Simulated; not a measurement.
**H4SSiTe: rigid scan of one bond angle from a Python script**

A script is to give a rigid scan of one bond angle; the system is H4SSiTe. SMILES: S[SiH2][TeH].

Program: an electronic-structure code, driven from Python. Level of theory: Hartree-Fock/def2-SVP. These are calculated values, not measurements.

### 1 The structure

Bond lengths: S1–Si2 2.102 Å, Si2–Te3 2.467 Å, S1–H4 1.388 Å, Si2–H5 1.485 Å, Si2–H6 1.483 Å, Te3–H7 1.788 Å. Angles: S1–Si2–Te3 107.5°, S1–Si2–H5 110.3°, S1–Si2–H6 110.1°, Te3–Si2–H5 109.1°, Te3–Si2–H6 110.4°, H5–Si2–H6 109.3°, Si2–S1–H4 91.2°, Si2–Te3–H7 90.5°.

The script holds or builds the structure itself.

### 2 The script

The input, bend.py:

```python
'''Energy of H4SSiTe against one bond angle.'''

import dft as az
from ase import Atoms

atoms = Atoms(['S', 'Si', 'Te', 'H', 'H', 'H', 'H'], positions=[
    [-2.1446, 0.1468, 0.1532],
    [-0.073, 0.4968, 0.1034],
    [1.0558, -1.6789, 0.3849],
    [-2.0637, -0.6599, -0.973],
    [0.3201, 1.0816, -1.2037],
    [0.3139, 1.425, 1.1928],
    [2.6527, -0.8795, 0.2968],
])

# start the scan from a relaxed geometry
first = (
    az.Crystal.molecule_from_ase(atoms).calculation()
    .basis(gaussian='def2-SVP')  # atom-centred Gaussian functions
    .functional('HF')
    .relax(force_tolerance=0.02, max_steps=80)  # relax until the tolerances are met
)
atoms.positions = first.run().report['positions_ang']

rows = []
for angle in [90, 100, 110, 120, 135, 150, 165, 179]:
    bent = atoms.copy()
    bent.set_angle(1, 2, 6, angle, indices=[6])
    calc = (
        az.Crystal.molecule_from_ase(bent).calculation()
        .basis(gaussian='def2-SVP')  # the orbital basis, by name
        .functional('HF')
    )
    rows.append((angle, calc.run().report['free_energy_ev']))
floor = min(e for _, e in rows)
for angle, e in rows:
    print(f'angle Si1-Te2-H6 = {angle:3d} deg   {1000 * (e - floor):9.1f} meV')
```

### 3 What the engine is handed

The package turns the script's settings into the engine's input (first run):

```yaml
crystal:
  periodic: [false, false, false]
  atoms:
    - { symbol: S, position_ang: [-2.1446, 0.1468, 0.1532] }
    - { symbol: Si, position_ang: [-0.073, 0.4968, 0.1034] }
    - { symbol: Te, position_ang: [1.0558, -1.6789, 0.3849] }
    - { symbol: H, position_ang: [-2.0637, -0.6599, -0.973] }
    - { symbol: H, position_ang: [0.3201, 1.0816, -1.2037] }
    - { symbol: H, position_ang: [0.3139, 1.425, 1.1928] }
    - { symbol: H, position_ang: [2.6527, -0.8795, 0.2968] }
basis:
  gaussian:
    orbitals: def2-SVP
hamiltonian:
  xc: hf
relax:
  f_tol: 0.02
  max_steps: 80
```

### 4 Running it

Command:

```bash
> python bend.py
```

Output:

```text
angle Si1-Te2-H6 =  90 deg         0.0 meV
angle Si1-Te2-H6 = 100 deg        20.5 meV
angle Si1-Te2-H6 = 110 deg       151.9 meV
angle Si1-Te2-H6 = 120 deg       385.7 meV
angle Si1-Te2-H6 = 135 deg       903.5 meV
angle Si1-Te2-H6 = 150 deg      1568.2 meV
angle Si1-Te2-H6 = 165 deg      2254.2 meV
angle Si1-Te2-H6 = 179 deg      2633.4 meV
```

It took 24 s on 1 thread of Arm Neoverse V2, shared host; peak memory 0.24 GiB.

A comment line of the script is reworded here; the code is as run.

### 5 The relaxation of run 0, step by step

Step by step:

```
step  energy from step 1 (eV)  largest force component (eV/Å)
   1                   0.0000                          2.1129
   2                   0.0292                          3.7492
   3                  -0.2221                          0.6496
   4                  -0.2560                          0.3066
   5                  -0.2532                          0.5164
   6                  -0.2670                          0.0794
   7                  -0.2708                          0.0133
   8                  -0.2710                          0.1670
   9                  -0.2722                          0.0232
  10                  -0.2725                          0.0083
```

Step 1 is the start. Steps 2, 5 were tried and not accepted.

Before: Bond lengths: S1–Si2 2.102 Å, Si2–Te3 2.467 Å, S1–H4 1.388 Å, Si2–H5 1.485 Å, Si2–H6 1.483 Å, Te3–H7 1.788 Å. Angles: S1–Si2–Te3 107.5°, S1–Si2–H5 110.3°, S1–Si2–H6 110.1°, Te3–Si2–H5 109.1°, Te3–Si2–H6 110.4°, H5–Si2–H6 109.3°, Si2–S1–H4 91.2°, Si2–Te3–H7 90.5°.

After: Bond lengths: S1–Si2 2.151 Å, Si2–Te3 2.524 Å, S1–H4 1.336 Å, Si2–H5 1.476 Å, Si2–H6 1.474 Å, Te3–H7 1.650 Å. Angles: S1–Si2–Te3 109.2°, S1–Si2–H5 112.5°, S1–Si2–H6 104.8°, Te3–Si2–H5 108.3°, Te3–Si2–H6 112.0°, H5–Si2–H6 110.0°, Si2–S1–H4 96.8°, Si2–Te3–H7 93.2°.

Run 0 is this relaxation; the runs after it count from 1.

### 6 Run by run

From the records of these 8 runs:

```
run  energy from run 1 (eV)  SCF cycles  CPU time (s)
  1                  0.0000          12          0.79
  2                  0.0205          12           0.8
  3                  0.1519          12          0.78
  4                  0.3857          11          0.77
  5                  0.9035          11          0.78
  6                  1.5682          11           0.8
  7                  2.2542          11          0.82
  8                  2.6334          12          0.81
```

### 7 Outcome

| quantity | value |
| --- | --- |
| runs compared | 8 |
| angle Si1-Te2-H6 (as printed) | 179 deg      2633.4 meV |

What this shows: All 8 runs converged, in 11 to 12 cycles. Run 0: After 7 moves the largest shift is 0.354 Å, of atom 7 (H). The scan is rigid, and the energies are electronic, in a modest basis. The zero is the lowest point of the grid, which needn't be the minimum. def2 sets replace the cores of elements past krypton by effective core potentials.
